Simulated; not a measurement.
# Zr2VSe3: what a guessed cell relaxes into, part 3 of 4

The task: take a trial cell of Zr2VSe3 to zero force and stress.

DFT PBE, scalar-relativistic, plane waves, PAW.

## (4) Coarse relaxation, continued

The end of the coarse run is made exact in the group found at a tolerance of 0.06 Å and reduced to its primitive cell.

The input, input.yaml:

```yaml
crystal:
  lattice:
    - [-2.5645177775, 2.5645177775, 5.2420447032]
    - [2.5645177775, -2.5645177775, 5.2420447032]
    - [2.5645177775, 2.5645177775, -5.2420447032]
  atoms:
    - { symbol: Zr, position: [0.7617835287, 0.7617835287, 0.0] }
    - { symbol: Zr, position: [0.2382164713, 0.2382164713, 0.0] }
    - { symbol: V, position: [0.0, 0.0, 0.0], spin: 0.88 }
    - { symbol: Se, position: [0.5, 0.0, 0.5] }
    - { symbol: Se, position: [0.0, 0.5, 0.5] }
    - { symbol: Se, position: [0.5, 0.5, 0.0] }
basis:
  ecutwfc: 420
kpoints:
  mp_grid: { grid: [6, 6, 6] }
hamiltonian:
  xc: pbe
scf:
  occupations: { method: gaussian, width: 0.1 }
  lower_state_search: "off"
output:
  forces: true
  stress: true
  eigenvalues: true
  populations: true
magnetization:
  spin_polarized: true
relax:
  adjacent_minimum: "off"
  f_tol: 0.04
  max_steps: 70
  cell: { stress_tol: 0.4 }
```

On the command line:

```
> dft run input.yaml --threads 1 --pin off --max-ram 2560MiB --backend cpu --events-out ev --progress --plain --runs-dir out
```

Log:

```text
Warning: RAYON_NUM_THREADS=1 ignored (pool sized by the plan → 1); use --threads N
Engine: dft, x86_64-unknown-linux-gnu
Pseudopotentials: kind: paw
Pseudopotential: Zr, paw, valence charge 12, recommended cutoff 420 eV (normal), Zr.paw
Pseudopotential: V, paw, valence charge 13, recommended cutoff 420 eV (normal), V.paw
Pseudopotential: Se, paw, valence charge 16, recommended cutoff 420 eV (normal), Se.paw
Functional definition: PBE
  parameter kappa = 0.804
  parameter beta = 0.06672455060314922
  exchange = pbe_x(kappa = kappa, mu = beta*pi^2/3)
  correlation = pbe_c(beta = beta)
Crystal: 6 atoms, lattice volume = 137.903 Å³
Basis set: ecut = 420 eV, 2713 PW (Γ), exchange–correlation on 90×90×90 points (8 copies of the dense FFT grid, shifted against one another)
Bands: 52, of which v1, the nominal top of the filled ones, is band 43 counted from 1 (42 counted from 0)
Symmetry: 16 space group operations
Space group: I4/mmm (ITA 139), of the structure as read, at distance tolerance 5.2e-5 Å
Magnetic group: BNS 139.531 (UNI 1191), of the structure as read, at distance tolerance 5.2e-5 Å
k-points: 30 of 216
Non-local potential: Zr, projectors of the file, l = 0: 3, l = 1: 2, l = 2: 2, l = 3: 2
Non-local potential: V, projectors of the file, l = 0: 3, l = 1: 2, l = 2: 3, l = 3: 1
Non-local potential: Se, projectors of the file, l = 0: 2, l = 1: 2, l = 2: 3, l = 3: 1
PAW form: soft (Blöchl's): semilocal exchange-correlation on the pseudo side does not see the compensation charge
PAW one-centre angular grid: Zr, 590 points (default); XC on 64 Gauss nodes
PAW one-centre angular grid: V, 590 points (default); XC on 64 Gauss nodes
PAW one-centre angular grid: Se, 590 points (default); XC on 64 Gauss nodes
Initial density: superposition of atomic densities (chi_scale 0.1, normalization cell, long waves kept (reshape's long-wave potential 0.02 eV rms))
Starting moments: Σ|m| = 0.88 μB on 1 of 6 sites
Initial wavefunctions: pseudopotential atomic-orbital guess
Functional: x = pbe(κ = 0.804, μ = 0.2195149727645171), c = pbe(β = 0.06672455060314922)
SCF iter   1: F=—  HF=-27700.721494 eV  |F-HF|=—  |Δ(HF+E_count)|=         —  Δρ=7.96e-2 (↑7.96e-2 ↓7.88e-2)  dr2=1.10e2  dr2_m=5.96e-2  M=1.000 μB ∫|m|=1.049 μB  β_m=1.00  ethr=3.10e-3  ⟨swp⟩=5.5  Hψ=9402  notcnv=0
preconditioner: auto → Kerker (q_TF=auto, 2.517 Å⁻¹)  [metal: Δε(μ)=0.003 eV  Ē_g=4.813 eV  σ=0.100 eV  W_gap=0.02  n_scr=36 (ndim 8)  ℏωp=17.6 eV  f_vac=0.000  D(μ)=9.74/eV (n_scr^D=104)]
spin=Collinear: Kerker preconditioning applied to the charge; magnetization (m = ρ↑ − ρ↓) channel mixes plain (no charge-response kernel on spin).
SCF iter   2: F=—  HF=-27689.785805 eV  |F-HF|=—  |Δ(HF+E_count)|=    1.09e1  Δρ=5.24e-2 (↑5.24e-2 ↓3.91e-2)  dr2=3.58e1  dr2_m=2.67e-1  M=0.268 μB ∫|m|=0.445 μB  β_m=0.30  ethr=3.10e-3  ⟨swp⟩=3.5  Hψ=6782  notcnv=0  defer=141
SCF iter   3: F=—  HF=-27686.898663 eV  |F-HF|=—  |Δ(HF+E_count)|=    2.89e0  Δρ=5.73e-2 (↑5.73e-2 ↓4.68e-2)  dr2=2.94e1  dr2_m=4.64e-2  M=0.900 μB ∫|m|=1.071 μB  β_m=1.00  ethr=3.10e-3  ⟨swp⟩=3.0  Hψ=5916  notcnv=0  defer=133
SCF iter   4: F=—  HF=-27684.795906 eV  |F-HF|=—  |Δ(HF+E_count)|=    2.10e0  Δρ=1.64e-2 (↑1.64e-2 ↓1.18e-2)  dr2=1.91e0  dr2_m=3.09e-2  M=0.705 μB ∫|m|=0.910 μB  β_m=0.30  ethr=3.10e-3  ⟨swp⟩=3.1  Hψ=6008  notcnv=0  defer=119
SCF iter   5: F=—  HF=-27684.779050 eV  |F-HF|=—  |Δ(HF+E_count)|=   1.69e-2  Δρ=1.49e-2 (↑1.44e-2 ↓1.49e-2)  dr2=3.16e0  dr2_m=7.28e-3  M=0.654 μB ∫|m|=0.964 μB  β_m=1.00  ethr=2.25e-3  ⟨swp⟩=3.2  Hψ=6964  notcnv=0  defer=126
SCF iter   6: F=—  HF=-27684.335419 eV  |F-HF|=—  |Δ(HF+E_count)|=   4.44e-1  Δρ=4.49e-3 (↑4.49e-3 ↓2.66e-3)  dr2=8.89e-2  dr2_m=3.24e-3  M=0.651 μB ∫|m|=1.076 μB  β_m=1.00  ethr=2.25e-3  ⟨swp⟩=2.3  Hψ=4408  notcnv=0  defer=121
SCF iter   7: F=—  HF=-27684.330852 eV  |F-HF|=—  |Δ(HF+E_count)|=   4.57e-3  Δρ=2.45e-3 (↑2.20e-3 ↓2.45e-3)  dr2=7.01e-2  dr2_m=3.16e-4  M=0.643 μB ∫|m|=1.129 μB  β_m=1.00  ethr=1.05e-4  ⟨swp⟩=2.3  Hψ=4129  notcnv=0  defer=121
SCF iter   8: F=—  HF=-27684.335892 eV  |F-HF|=—  |Δ(HF+E_count)|=   5.04e-3  Δρ=1.70e-3 (↑1.24e-3 ↓1.70e-3)  dr2=3.54e-2  dr2_m=1.24e-4  M=0.632 μB ∫|m|=1.171 μB  β_m=0.30  ethr=8.25e-5  ⟨swp⟩=2.0  Hψ=5751  notcnv=0  defer=121
Mixer restart at iter 8: flushing history
spin-set hold released at iteration 8 (site moments contracting): the magnetisation degrees of freedom join the quasi-Newton model from the next iteration; the mixer history was flushed
SCF iter   9: F=—  HF=-27684.331855 eV  |F-HF|=—  |Δ(HF+E_count)|=   4.04e-3  Δρ=1.79e-3 (↑1.79e-3 ↓1.04e-3)  dr2=2.15e-2  dr2_m=6.66e-4  M=0.637 μB ∫|m|=1.200 μB  β_m=0.40  ethr=4.16e-5  ⟨swp⟩=2.0  Hψ=3235  notcnv=0  defer=121
SCF iter  10: F=—  HF=-27684.330921 eV  |F-HF|=—  |Δ(HF+E_count)|=   9.34e-4  Δρ=1.23e-3 (↑8.47e-4 ↓1.23e-3)  dr2=1.21e-2  dr2_m=1.06e-4  M=0.624 μB ∫|m|=1.203 μB  β_m=0.41  ethr=2.53e-5  ⟨swp⟩=2.0  Hψ=3433  notcnv=0  defer=121
SCF iter  11: F=—  HF=-27684.330588 eV  |F-HF|=—  |Δ(HF+E_count)|=   3.33e-4  Δρ=6.61e-4 (↑6.61e-4 ↓3.77e-4)  dr2=7.71e-4  dr2_m=2.52e-4  M=0.622 μB ∫|m|=1.239 μB  β_m=0.68  ethr=1.42e-5  ⟨swp⟩=2.0  Hψ=3280  notcnv=0  defer=121
SCF iter  12: F=—  HF=-27684.330999 eV  |F-HF|=—  |Δ(HF+E_count)|=   4.11e-4  Δρ=3.40e-4 (↑3.40e-4 ↓2.70e-4)  dr2=1.99e-4  dr2_m=1.02e-4  M=0.612 μB ∫|m|=1.278 μB  β_m=0.74  ethr=9.07e-7  ⟨swp⟩=2.1  Hψ=4231  notcnv=0  defer=121
SCF iter  13: F=—  HF=-27684.331130 eV  |F-HF|=—  |Δ(HF+E_count)|=   1.30e-4  Δρ=1.88e-4 (↑9.34e-5 ↓1.88e-4)  dr2=6.57e-5  dr2_m=2.00e-5  M=0.601 μB ∫|m|=1.310 μB  β_m=0.87  ethr=2.34e-7  ⟨swp⟩=2.1  Hψ=5420  notcnv=0  defer=121
SCF iter  14: F=—  HF=-27684.331217 eV  |F-HF|=—  |Δ(HF+E_count)|=   8.70e-5  Δρ=1.71e-4 (↑1.71e-4 ↓3.79e-5)  dr2=8.44e-5  dr2_m=7.58e-6  M=0.593 μB ∫|m|=1.332 μB  β_m=0.87  ethr=7.73e-8  ⟨swp⟩=2.7  Hψ=5419  notcnv=0  defer=121
SCF iter  15: F=—  HF=-27684.331225 eV  |F-HF|=—  |Δ(HF+E_count)|=   8.50e-6  Δρ=4.18e-5 (↑4.18e-5 ↓1.97e-5)  dr2=4.14e-6  dr2_m=9.36e-7  M=0.588 μB ∫|m|=1.342 μB  β_m=0.76  ethr=7.73e-8  ⟨swp⟩=2.8  Hψ=5372  notcnv=0  defer=121
SCF iter  16: F=—  HF=-27684.331226 eV  |F-HF|=—  |Δ(HF+E_count)|=   1.04e-6  Δρ=1.78e-5 (↑1.41e-5 ↓1.78e-5)  dr2=1.43e-6  dr2_m=9.66e-8  M=0.586 μB ∫|m|=1.347 μB  β_m=0.88  ethr=4.87e-9  ⟨swp⟩=2.1  Hψ=5413  notcnv=0  defer=121
SCF iter  17: F=—  HF=-27684.331227 eV  |F-HF|=—  |Δ(HF+E_count)|=   4.77e-7  Δρ=5.34e-6 (↑5.34e-6 ↓4.74e-6)  dr2=1.35e-7  dr2_m=1.10e-8  M=0.585 μB ∫|m|=1.349 μB  β_m=0.89  ethr=1.68e-9  ⟨swp⟩=2.0  Hψ=3689  notcnv=0  defer=121
SCF iter  18: F=—  HF=-27684.331227 eV  |F-HF|=—  |Δ(HF+E_count)|=   4.38e-8  Δρ=5.78e-6 (↑5.78e-6 ↓2.13e-6)  dr2=1.31e-7  dr2_m=7.05e-9  M=0.585 μB ∫|m|=1.350 μB  β_m=0.79  ethr=1.18e-10  ⟨swp⟩=10.2  Hψ=12210  notcnv=0
iter 19 did not close the SCF: its close was put off for a magnetic moment that had not settled (scf_convergence_deferred on its scf_iter line)
SCF iter  19: F=-27684.331227 eV  HF=-27684.331227 eV  |F-HF|=5.49e-8  |Δ(HF+E_count)|=   5.14e-9  Δρ=3.68e-6 (↑3.68e-6 ↓1.53e-6)  dr2=6.04e-8  dr2_m=2.24e-9  M=0.584 μB ∫|m|=1.350 μB  β_m=0.90  ethr=1.18e-10  ⟨swp⟩=2.0  Hψ=8792  notcnv=0
SCF iter  20: F=-27684.331227 eV  HF=-27684.331227 eV  |F-HF|=3.95e-9  |Δ(HF+E_count)|=   1.53e-9  Δρ=9.13e-7 (↑9.13e-7 ↓5.27e-7)  dr2=4.23e-9  dr2_m=1.20e-10  M=0.584 μB ∫|m|=1.351 μB  ethr=7.11e-11  ⟨swp⟩=2.0  Hψ=7610  notcnv=0
SCF 1 converged in 20 iterations: F = -27684.331227 eV  dr2 = 4.23e-9
relax step   1: F+E_penalty+E_count = -27684.33122664 eV  Δ(F+E_penalty+E_count) = +0.000e0 eV  max|allowed force component| = 2.962e-1 eV/Å  Δτ_max = 0.0000 Å  P = +0.434 GPa  Ω = 137.903 Å³  (20 SCF iters, dr2 threshold 1.00e-7 eV, accepted)
[... 23 lines left out ...]
relax step   2: F+E_penalty+E_count = -27684.38005203 eV  Δ(F+E_penalty+E_count) = -4.883e-2 eV  max|allowed force component| = 1.100e-1 eV/Å  Δτ_max = 0.0724 Å  P = +1.285 GPa  Ω = 137.130 Å³  energy of the carried Pulay correction = +9.736e-5 eV  (12 SCF iters, dr2 threshold 6.00e-7 eV, accepted)
[... 19 lines left out ...]
relax step   3: F+E_penalty+E_count = -27684.38796170 eV  Δ(F+E_penalty+E_count) = -7.910e-3 eV  max|allowed force component| = 6.676e-2 eV/Å  Δτ_max = 0.0195 Å  P = -0.681 GPa  Ω = 140.706 Å³  energy of the carried Pulay correction = -3.490e-4 eV  (11 SCF iters, dr2 threshold 6.00e-7 eV, accepted)
[... 17 lines left out ...]
relax step   4: F+E_penalty+E_count = -27684.39156469 eV  Δ(F+E_penalty+E_count) = -3.603e-3 eV  max|allowed force component| = 2.361e-2 eV/Å  Δτ_max = 0.0060 Å  P = -0.003 GPa  Ω = 139.356 Å³  energy of the carried Pulay correction = -1.819e-4 eV  (9 SCF iters, dr2 threshold 6.00e-7 eV, accepted)
[... 11 lines left out ...]
relax step   5: F+E_penalty+E_count = -27684.39175501 eV  Δ(F+E_penalty+E_count) = -1.903e-4 eV  max|allowed force component| = 2.328e-2 eV/Å  Δτ_max = 0.0000 Å  P = -0.004 GPa  Ω = 139.356 Å³  stress off target by 2.61e-2 GPa  SCF on the basis re-selected at this cell (its energy is not comparable with the rows above)  (6 SCF iters)
basis re-selected at this cell: Δ(F+E_penalty+E_count) = -1.903e-4 eV, ΔP = -0.001 GPa vs the last step (what re-selecting the basis moved, of the pressure what is left beyond the Pulay correction that the steps carried, after the strain that the cell walked since its last selection, with what the two solves' SCF thresholds leave and, on support functions, any second-order correction that the steps lacked; it is no measure of the basis error at this ecutwfc). This SCF's stress stands 2.61e-2 GPa from its target on what of the cell is left free (relax.cell.stress_tol is 4.00e-1 GPa) and its largest allowed force component is 2.33e-2 eV/Å (relax.f_tol is 4.00e-2 eV/Å): within both
SCF converged after 6 iterations
Magnetization: 0.6348 μB (42.8174 up, 42.1826 down)
Absolute magnetization: 1.4480 μB (∫|ρ↑−ρ↓|, with the PAW one-centre terms)
Spin contamination: 0.2644 ħ² per cell (⟨S²⟩ above its minimum at these occupations)
Per-site moments (μB) at R_I (Å): [(-0.08609143568911021, 1.035954378360516), (-0.08609143568911025, 1.035954378360516), (0.8020297150974243, 1.035954378360516), (-0.009154537900298102, 1.072914462178832), (-0.009154537900297912, 1.072914462178832), (0.04481288574246001, 1.072914462178832)]
Free energy (F): -27684.391755 eV
Harris-Foulkes:  -27684.391755 eV  (|F-HF|=5.64e-10)
Internal energy: -27684.363640 eV  (E = F + TS)
E sigma→0 (E₀):  -27684.377698 eV
Entropy (-TS):   -0.028115 eV (-4.686 meV/atom)
Fermi energy:    11.454268 eV
--- Per-component energies (eV) ---
  E_band       = -1537.643680
  E_kinetic    = 1354.696125
  E_local      = -10661.609697  (includes V_loc(G=0)·N_el)
  E_nonlocal   = -1661.069234
  E_hartree    = 4989.503201
  E_xc         = -762.687082
  E_vxc        = -837.014564  (∫ρ·V_xc dr)
  E_paw        = -12760.616998  (= ΣΔE_a)
  E_vpaw       = 288.348933  (= ΣTr[D̂ρ^β])
  E_aug_tail   = -0.001522  (compensation charges beyond the density's cutoff)
  E_ewald      = -8182.578434
  E_smearing   = -0.028115  (= −TS)
  E_closure    = 0.000000  (closes the sum)
  Σ components = -27684.391755   (vs F -27684.391755, Δ=0.00e0)
--- Forces (eV/Å), atoms counted from 1 ---
  atom   1  Zr     0.00000000    -0.00000000    -0.02327727
  atom   2  Zr    -0.00000000     0.00000000     0.02327727
  atom   3  V      0.00000000    -0.00000000    -0.00000000
  atom   4  Se    -0.00000000    -0.00000000    -0.00000000
  atom   5  Se    -0.00000000     0.00000000    -0.00000000
  atom   6  Se    -0.00000000     0.00000000    -0.00000000
  max |Σ_I F_I| component: 1.39e-17 eV/Å
--- Stress (GPa, compression-positive) ---
       -0.019193      -0.000000      -0.000000
       -0.000000      -0.019193      -0.000000
       -0.000000       0.000000       0.026063
  P = ⅓ Tr σ = -0.0041 GPa (-0.041 kbar)
--- Band table (eV; the first three rows and the last of 60) ---
  k-point 0 ↑: bands = ["-52.7485", "-38.1321", "-38.1180", "-37.5357", "-37.5211", "-37.5096", "-37.5096", "-37.4665", "-37.4475", "-37.4445", "-37.4401", "-37.3953", "-37.3953", "-37.3947", "-37.3921", "-37.3459", "-37.3459", "-37.3161", "-26.8644", "-26.8644", "-26.3183", "-16.2029", "-16.1832", "-16.1832", "-16.1601", "-16.0721", "-16.0721", "-4.8480", "-2.1596", "-0.2657", "3.9811", "3.9811", "5.8479", "7.7744", "8.0936", "8.0936", "8.8049", "8.9630", "9.8641", "10.0757", "10.3221", "10.3221", "11.4603", "11.8651", "12.5787", "12.6004", "12.6004", "12.6204", "12.6204", "12.9688", "13.8576", "14.5443"]
[... 3 lines left out ...]
--- Relaxed structure (4 steps of the walk, 4 accepted, 1 SCFs on fresh bases) ---
  F+E_penalty+E_count = -27684.39175501 eV   max|allowed force component| = 2.328e-2 eV/Å   (the final SCF, on the basis selected at the relaxed cell)
  cell:  # Å, volume = 139.3565 Å³
    - [-2.601004756797168, 2.601004756797168, 5.149735412658002]
    - [2.601004756797168, -2.601004756797168, 5.149735412658002]
    - [2.601004756797168, 2.601004756797168, -5.149735412658002]
  atoms:
    - { symbol: Zr, position: [0.7561617877077489, 0.7561617877077489, 3.233447560697564e-36] }
    - { symbol: Zr, position: [0.2438382122922512, 0.2438382122922512, 3.097796475598229e-36] }
    - { symbol: V, position: [2.7577080671686575e-20, 2.7577080671686635e-20, 6.086523474341126e-35] }
    - { symbol: Se, position: [0.5, 2.7577080671686804e-20, 0.5] }
    - { symbol: Se, position: [2.757708067168664e-20, 0.5, 0.5] }
    - { symbol: Se, position: [0.5000000000000001, 0.5000000000000001, -1.4255891430295848e-34] }
--- Löwdin populations: 6 sites ---
  site symbol       q [e]    m [muB]
     0     Zr     11.7401    -0.2003
     1     Zr     11.7401    -0.2003
     2      V     12.7155     0.9972
     3     Se     16.2009    -0.0140
     4     Se     16.2009    -0.0140
     5     Se     15.9613     0.0586
  spilling = 0.005193 (of n_electrons = 85.000000)
```

Run time: 8.7 min. Hardware: 1 thread of Intel Xeon at 2.50GHz (Skylake/Cascade Lake), shared host; peak memory 0.72 GiB.

The steps of the relaxation:

```
step  E - E(step 1) (eV/cell)  largest force component (eV/Å)  pressure (GPa)  volume (Å³)
   1                   0.0000                          0.2962            0.43       137.90
   2                  -0.0488                          0.1100            1.29       137.13
   3                  -0.0567                          0.0668           -0.68       140.71
   4                  -0.0603                          0.0236            0.00       139.36
   5                  -0.0605                          0.0233            0.00       139.36
```

Step 1 is the start. Step 5 repeats the geometry before it on a plane-wave basis chosen anew for that cell, so its energy need not be comparable with the rows above.

Lengths and angles in the start's conventional setting:

|  | before | after | change |
| --- | --- | --- | --- |
| a (Å) | 5.129 | 5.202 | +1.4 % |
| b (Å) | 5.129 | 5.202 | +1.4 % |
| c (Å) | 10.484 | 10.299 | -1.8 % |
| volume (Å³/atom) | 22.98 | 23.23 | +1.1 % |
| shortest distance (Å) | 2.497 | 2.511 | +0.6 % |
| space group (0.01 Å) | I4/mmm | I4/mmm | same |

The run keeps the 16 symmetry operations of the start, so it could not have lowered the symmetry.

Site by site:

```csv
atom,moment in the atom's sphere (μB),Löwdin electrons
Zr1,-0.09,11.74
Zr2,-0.09,11.74
V3,0.80,12.72
Se4,-0.01,16.20
Se5,-0.01,16.20
Se6,0.04,15.96
```

The Löwdin counts miss 0.44 of the 85 electrons, which the atomic orbitals do not span, so they are no charges.

(Part 3 of 4 ends here.)
